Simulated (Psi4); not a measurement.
**AgF (SMILES [F][Ag]) at 5 levels**

We compute a comparison of 5 runs (M06-L/def2-TZVP, PBE/def2-TZVP, revPBE/def2-TZVP, wB97M-V/def2-TZVP, wB97X/def2-TZVP) of AgF. 

The results are computed with Psi4 1.11.

### Step 1. The system as given

AgF has 2 atoms, charge 0, and is taken as a singlet. SMILES: `[F][Ag]`. The F1–Ag2 distance was set to 2.284 Å, away from the relaxed value.

Bond lengths: F1–Ag2 2.284 Å.

### Step 2. Energy and gradient at M06-L/def2-TZVP (core potential) (run 1)

Input file agf.xyz:

```xyz
2
AgF
F      1.113589    -0.425565     0.552672
Ag    -0.830500     0.274100    -0.421500
```

Input file run.py:

```python
import psi4

psi4.set_memory(1600000000)
psi4.set_num_threads(1)
psi4.set_output_file('agf.out', False)

with open('agf.xyz') as f:
    atoms = ''.join(f.readlines()[2:])
molecule = psi4.geometry('0 1\n' + atoms + 'symmetry c1')

psi4.set_options({
    'puream': True,
    'e_convergence': 1e-09,
    'd_convergence': 1e-08,
    'scf_type': 'pk',
    'dft_radial_points': 99,
    'dft_spherical_points': 590,
})

e, wfn = psi4.gradient("m06-l/def2-TZVP", molecule=molecule, return_wfn=True)
psi4.oeprop(wfn, "MAYER_INDICES", "QUADRUPOLE", "MULLIKEN_CHARGES", title="M06-L")
print('gradient / Eh bohr^-1')
print(e.np.round(6))
print(f'energy = {wfn.energy():.10f} Eh')
for k, v in sorted(psi4.core.scalar_variables().items()):
    print(f'{k:45s} {v:18.10f}')
```

Started as:

```
python run.py
```

agf.out:

```text
[...]
    !!!  WARNING: ECP capability is in beta. Please check occupations closely.  !!!
[...]
  Running in c1 symmetry.
[...]
  Nuclear repulsion =   39.613589525736515
[...]
  Multiplicity = 1
[...]
  Nalpha       = 14
  Nbeta        = 14
[...]
    Number of basis functions: 71
[...]
   @RKS iter   1:  -246.75221554451662   -3.72791e-01   9.52389e-03 DIIS/ADIIS
[...]
   @RKS iter  13:  -246.93745022758148   -1.10845e-12   4.33333e-09 DIIS
[...]
  @RKS Final Energy:  -246.93745022758148
   => Energetics <=
    Nuclear Repulsion Energy =             39.6135895257365149
    One-Electron Energy =                -480.8382996916542425
    Two-Electron Energy =                 219.0277759629148022
    DFT Exchange-Correlation Energy =     -24.7405160245785574
    Empirical Dispersion Energy =           0.0000000000000000
    VV10 Nonlocal Energy =                  0.0000000000000000
    Total Energy =                       -246.9374502275814791
[...]
  -Total Gradient:
     Atom            X                  Y                   Z
    ------   -----------------  -----------------  -----------------
       1       -0.000000000648    -0.000000000000     0.040727770433
       2        0.000000000662     0.000000000000    -0.040113259229
[...]
 Multipole Moments:
 ------------------------------------------------------------------------------------
     Multipole            Electronic (a.u.)      Nuclear  (a.u.)        Total (a.u.)
 ------------------------------------------------------------------------------------
 L = 1.  Multiply by 2.5417464519 to convert [e a0] to [Debye]
 Dipole X            :          0.0000001            0.0000000            0.0000001
 Dipole Y            :         -0.0000000           -0.0000000           -0.0000000
 Dipole Z            :        -23.2623763           20.6117982           -2.6505781
 Magnitude           :                                                    2.6505781
 L = 2.  Multiply by 1.3450342976 to convert [e a0^2] to [Debye ang]
 Quadrupole XX       :        -16.7764862            0.0000000          -16.7764862
 Quadrupole XY       :         -0.0000000           -0.0000000           -0.0000000
[...]
  Mulliken Charges: (a.u.)
   Center  Symbol    Alpha    Beta     Spin     Total
       1     F     4.78308  4.78308  0.00000 -0.56617
       2    AG     9.21692  9.21692  0.00000  0.56617
   Total alpha = 14.00000, Total beta = 14.00000, Total charge = -0.00000
  Mayer Bond Indices:
[...]
```

On the terminal:

```text
gradient / Eh bohr^-1
[[-0.       -0.        0.040728]
 [ 0.        0.       -0.040113]]
energy = -246.9374502276 Eh
CURRENT ENERGY                                   -246.9374502276
CURRENT REFERENCE ENERGY                         -246.9374502276
DD SOLVATION ENERGY                                 0.0000000000
DFT FUNCTIONAL TOTAL ENERGY                      -246.9374502276
DFT TOTAL ENERGY                                 -246.9374502276
DFT VV10 ENERGY                                     0.0000000000
DFT XC ENERGY                                     -24.7405160246
GRID ELECTRONS ALPHA                               13.9999996955
GRID ELECTRONS BETA                                13.9999996955
GRID ELECTRONS TOTAL                               27.9999993910
NUCLEAR REPULSION ENERGY                           39.6135895257
ONE-ELECTRON ENERGY                              -480.8382996917
PCM POLARIZATION ENERGY                             0.0000000000
PE ENERGY                                           0.0000000000
SCF ITERATION ENERGY                             -246.9374502276
SCF ITERATIONS                                     13.0000000000
SCF TOTAL ENERGY                                 -246.9374502276
TWO-ELECTRON ENERGY                               219.0277759629
XC GRID RADIAL POINTS                              99.0000000000
XC GRID SPHERICAL POINTS                          590.0000000000
XC GRID TOTAL POINTS                           110849.0000000000
```

Run time: 14 s. Hardware: 1 thread of AMD EPYC 7R43 (Zen 3), shared host; peak memory 0.7 GiB.

### Step 3. Energy and forces at PBE/def2-TZVP (core potential) (run 2)

Input file agf.in:

```
memory 1.6 GB

molecule {
  0 1
  F      2.10437823    -0.80420130     1.04439872
  Ag    -1.56941755     0.51797393    -0.79651956
  units au
  symmetry c1
}

set {
  basis                def2-TZVP
  puream               true
  e_convergence        1e-09
  d_convergence        1e-08
  scf_type             pk
  dft_radial_points    99
  dft_spherical_points 590
}

E, wfn = gradient('pbe', return_wfn=True)
oeprop(wfn, 'WIBERG_LOWDIN_INDICES', 'QUADRUPOLE', 'MAYER_INDICES')
```

Started as:

```
psi4 -n 1 agf.in agf.out
```

agf.out:

```text
[...]
    !!!  WARNING: ECP capability is in beta. Please check occupations closely.  !!!
[...]
  Running in c1 symmetry.
[...]
  Nuclear repulsion =   39.613589470313300
[...]
  Multiplicity = 1
[...]
  Nalpha       = 14
  Nbeta        = 14
[...]
    Number of basis functions: 71
[...]
   @RKS iter   1:  -246.57527347620834   -3.37304e-01   9.78869e-03 ADIIS/DIIS
[...]
   @RKS iter  13:  -246.76907213890965   -2.01794e-12   3.55071e-10 DIIS
[...]
    Orbital Energies [Eh]
    ---------------------
    Doubly Occupied:
       1A    -24.132741     2A     -3.604198     3A     -2.235041
       4A     -2.235041     5A     -2.234573     6A     -0.914972
       7A     -0.325439     8A     -0.313340     9A     -0.313340
      10A     -0.311172    11A     -0.311172    12A     -0.250581
      13A     -0.226429    14A     -0.226429
[...]
  @RKS Final Energy:  -246.76907213890965
   => Energetics <=
    Nuclear Repulsion Energy =             39.6135894703133005
    One-Electron Energy =                -480.2401848670078834
    Two-Electron Energy =                 218.3423485651690328
    DFT Exchange-Correlation Energy =     -24.4848253073840816
    Empirical Dispersion Energy =           0.0000000000000000
    VV10 Nonlocal Energy =                  0.0000000000000000
    Total Energy =                       -246.7690721389096495
[...]
  -Total Gradient:
     Atom            X                  Y                   Z
    ------   -----------------  -----------------  -----------------
       1        0.000000000103    -0.000000000017     0.038218537266
       2       -0.000000000103     0.000000000017    -0.038237582947
[...]
 Multipole Moments:
 ------------------------------------------------------------------------------------
     Multipole            Electronic (a.u.)      Nuclear  (a.u.)        Total (a.u.)
 ------------------------------------------------------------------------------------
 L = 1.  Multiply by 2.5417464519 to convert [e a0] to [Debye]
 Dipole X            :         -0.0000000           -0.0000000           -0.0000000
 Dipole Y            :          0.0000000            0.0000000            0.0000000
 Dipole Z            :        -22.9887263           20.6117982           -2.3769281
 Magnitude           :                                                    2.3769281
 L = 2.  Multiply by 1.3450342976 to convert [e a0^2] to [Debye ang]
 Quadrupole XX       :        -17.1732891            0.0000000          -17.1732891
 Quadrupole XY       :         -0.0000000           -0.0000000           -0.0000000
[...]
```

Wall time 9 s (1 thread of AMD EPYC 7R43 (Zen 3), shared host); peak memory 0.44 GiB.

### Step 4. The energy at revPBE/def2-TZVP (core potential) (run 3)

Input file job.json:

```json
{
  "schema_name": "qcschema_input",
  "schema_version": 1,
  "molecule": {
    "schema_name": "qcschema_molecule",
    "schema_version": 2,
    "symbols": ["F", "Ag"],
    "geometry": [2.10437823, -0.8042013, 1.04439872, -1.56941755, 0.51797393, -0.79651956],
    "molecular_charge": 0,
    "molecular_multiplicity": 1,
    "fix_symmetry": "c1"
  },
  "driver": "energy",
  "model": {
    "method": "revpbe",
    "basis": "def2-TZVP"
  },
  "keywords": {
    "reference": "rks",
    "puream": true,
    "e_convergence": 1e-09,
    "d_convergence": 1e-08,
    "scf_type": "pk",
    "dft_radial_points": 99,
    "dft_spherical_points": 590,
    "scf_properties": ["DIPOLE", "MULLIKEN_CHARGES", "WIBERG_LOWDIN_INDICES"]
  }
}
```

Started as:

```
psi4 --qcschema job.json -n 1 --memory 1600MB
```

stdout:

```text
[...]
    !!!  WARNING: ECP capability is in beta. Please check occupations closely.  !!!
[...]
  Running in c1 symmetry.
[...]
  Nuclear repulsion =   39.613589470313300
[...]
  Multiplicity = 1
[...]
  Nalpha       = 14
  Nbeta        = 14
[...]
    Number of basis functions: 71
[...]
   @RKS iter   1:  -246.68469623347383   -3.35907e-01   9.76955e-03 ADIIS/DIIS
[...]
   @RKS iter  13:  -246.87875921539828   -8.24230e-13   2.63315e-10 DIIS
[...]
    Orbital Energies [Eh]
    ---------------------
    Doubly Occupied:
       1A    -24.140641     2A     -3.601471     3A     -2.232427
       4A     -2.232427     5A     -2.231849     6A     -0.913491
       7A     -0.321277     8A     -0.309736     9A     -0.309736
      10A     -0.307955    11A     -0.307955    12A     -0.245569
      13A     -0.221874    14A     -0.221874
[...]
  @RKS Final Energy:  -246.87875921539828
   => Energetics <=
    Nuclear Repulsion Energy =             39.6135894703133005
    One-Electron Energy =                -480.3369135096654077
    Two-Electron Energy =                 218.4546391208703255
    DFT Exchange-Correlation Energy =     -24.6100742969164763
    Empirical Dispersion Energy =           0.0000000000000000
    VV10 Nonlocal Energy =                  0.0000000000000000
    Total Energy =                       -246.8787592153982757
[...]
 Multipole Moments:
 ------------------------------------------------------------------------------------
     Multipole            Electronic (a.u.)      Nuclear  (a.u.)        Total (a.u.)
 ------------------------------------------------------------------------------------
 L = 1.  Multiply by 2.5417464519 to convert [e a0] to [Debye]
 Dipole X            :         -0.0000000           -0.0000000           -0.0000000
 Dipole Y            :          0.0000000            0.0000000            0.0000000
 Dipole Z            :        -23.0023330           20.6117982           -2.3905348
 Magnitude           :                                                    2.3905348
[...]
  Mulliken Charges: (a.u.)
   Center  Symbol    Alpha    Beta     Spin     Total
       1     F     4.75887  4.75887  0.00000 -0.51773
       2    AG     9.24113  9.24113  0.00000  0.51773
   Total alpha = 14.00000, Total beta = 14.00000, Total charge =  0.00000
  Wiberg Bond Indices using Orthogonal Lowdin Orbitals:
[...]
```

The result, in JSON:

```text
{
 "driver": "energy",
 "model": {
  "method": "revpbe",
  "basis": "def2-TZVP"
 },
 "success": true,
 "return_result": -246.87875921539828,
 "properties": {
  "calcinfo_nbasis": 71,
  "calcinfo_nmo": 71,
  "calcinfo_nalpha": 14,
  "calcinfo_nbeta": 14,
  "calcinfo_natom": 2,
  "nuclear_repulsion_energy": 39.6135894703133,
  "return_energy": -246.87875921539828,
  "scf_one_electron_energy": -480.3369135096654,
  "scf_two_electron_energy": 218.45463912087033,
  "scf_xc_energy": -24.610074296916476,
  "scf_dipole_moment": [-1.2032857134209153e-08, 2.112003629262814e-09, -2.3905347746913392],
  "scf_total_energy": -246.87875921539828,
  "scf_iterations": 13
 }
}
```

It took 6.6 s on 1 thread of AMD EPYC 7R43 (Zen 3), shared host; peak memory 0.44 GiB.

Run 4 isn't shown in full; the table further down has it.

### Step 5. A single-point energy at wB97X/def2-TZVP (core potential) (run 5)

agf.xyz is that of step 2.

Input file agf.py:

```python
import psi4

psi4.set_memory('1600 MB')
psi4.set_num_threads(1)
psi4.set_output_file('agf.out', False)

with open('agf.xyz') as f:
    atoms = ''.join(f.readlines()[2:])
mol = psi4.geometry('0 1\n' + atoms + 'symmetry c1')

psi4.set_options({
    'basis': 'def2-TZVP',
    'puream': True,
    'e_convergence': 1e-09,
    'd_convergence': 1e-08,
    'scf_type': 'pk',
    'dft_radial_points': 99,
    'dft_spherical_points': 590,
})

e_tot = psi4.energy('wb97x')
print(f'wb97x energy: {e_tot:.10f} Eh')
```

Started as:

```
python agf.py
```

agf.out:

```text
[...]
    !!!  WARNING: ECP capability is in beta. Please check occupations closely.  !!!
[...]
  Running in c1 symmetry.
[...]
  Nuclear repulsion =   39.613589525736515
[...]
  Multiplicity = 1
[...]
  Nalpha       = 14
  Nbeta        = 14
[...]
    Number of basis functions: 71
[...]
   @RKS iter   1:  -246.67456407114327   -5.76510e-01   9.24054e-03 ADIIS/DIIS
[...]
   @RKS iter  13:  -246.84753400403432   -1.53477e-11   7.29297e-09 DIIS
[...]
    Orbital Energies [Eh]
    ---------------------
    Doubly Occupied:
       1A    -24.573337     2A     -3.880235     3A     -2.482074
       4A     -2.482074     5A     -2.478633     6A     -1.102070
       7A     -0.487724     8A     -0.482491     9A     -0.482491
      10A     -0.482390    11A     -0.482390    12A     -0.375041
      13A     -0.366624    14A     -0.366624
[...]
  @RKS Final Energy:  -246.84753400403432
   => Energetics <=
    Nuclear Repulsion Energy =             39.6135895257365149
    One-Electron Energy =                -480.7217729592390469
    Two-Electron Energy =                 211.4492041553265551
    DFT Exchange-Correlation Energy =     -17.1885547258583564
    Empirical Dispersion Energy =           0.0000000000000000
    VV10 Nonlocal Energy =                  0.0000000000000000
    Total Energy =                       -246.8475340040343156
[...]
 Multipole Moments:
 ------------------------------------------------------------------------------------
     Multipole            Electronic (a.u.)      Nuclear  (a.u.)        Total (a.u.)
 ------------------------------------------------------------------------------------
 L = 1.  Multiply by 2.5417464519 to convert [e a0] to [Debye]
 Dipole X            :         -0.0000001            0.0000000           -0.0000001
 Dipole Y            :          0.0000000           -0.0000000            0.0000000
 Dipole Z            :        -23.5269143           20.6117982           -2.9151161
 Magnitude           :                                                    2.9151161
[...]
```

The script printed:

```text
wb97x energy: -246.8475340040 Eh
```

Wall time 8.7 s (1 thread of AMD EPYC 7R43 (Zen 3), shared host); peak memory 0.46 GiB.

### Step 6. All runs side by side

```
run                               level      task  energy (Eh)  dipole moment (D)  HOMO energy (eV)  LUMO energy (eV)  wall time
  1    M06-L/def2-TZVP (core potential)  gradient  -246.937450               6.74             -6.14             -3.85       14 s
  2      PBE/def2-TZVP (core potential)  gradient  -246.769072               6.04             -6.16             -4.61        9 s
  3   revPBE/def2-TZVP (core potential)    energy  -246.878759               6.08             -6.04             -4.48      6.6 s
  4  wB97M-V/def2-TZVP (core potential)    energy  -246.757512               7.38             -9.92             -1.93       26 s
  5    wB97X/def2-TZVP (core potential)    energy  -246.847534               7.41             -9.98             -1.64      8.7 s
```

### Step 7. Outcome

| quantity | value |
| --- | --- |
| run 5: total energy | -246.84753 Eh |
| run 5: dipole moment | 7.41 D |
| run 5: HOMO energy | -9.98 eV |
| run 5: LUMO energy | -1.64 eV |
| run 5: HOMO–LUMO gap | 8.34 eV |

The dipole moment (its size) runs from 6.04 D (PBE/def2-TZVP) to 7.41 D (wB97X/def2-TZVP). The HOMO–LUMO gap runs from 1.55 eV (PBE/def2-TZVP) to 8.34 eV (wB97X/def2-TZVP). Totals of different functionals can't be ranked against each other. All runs together took 64 s, the longest 26 s.
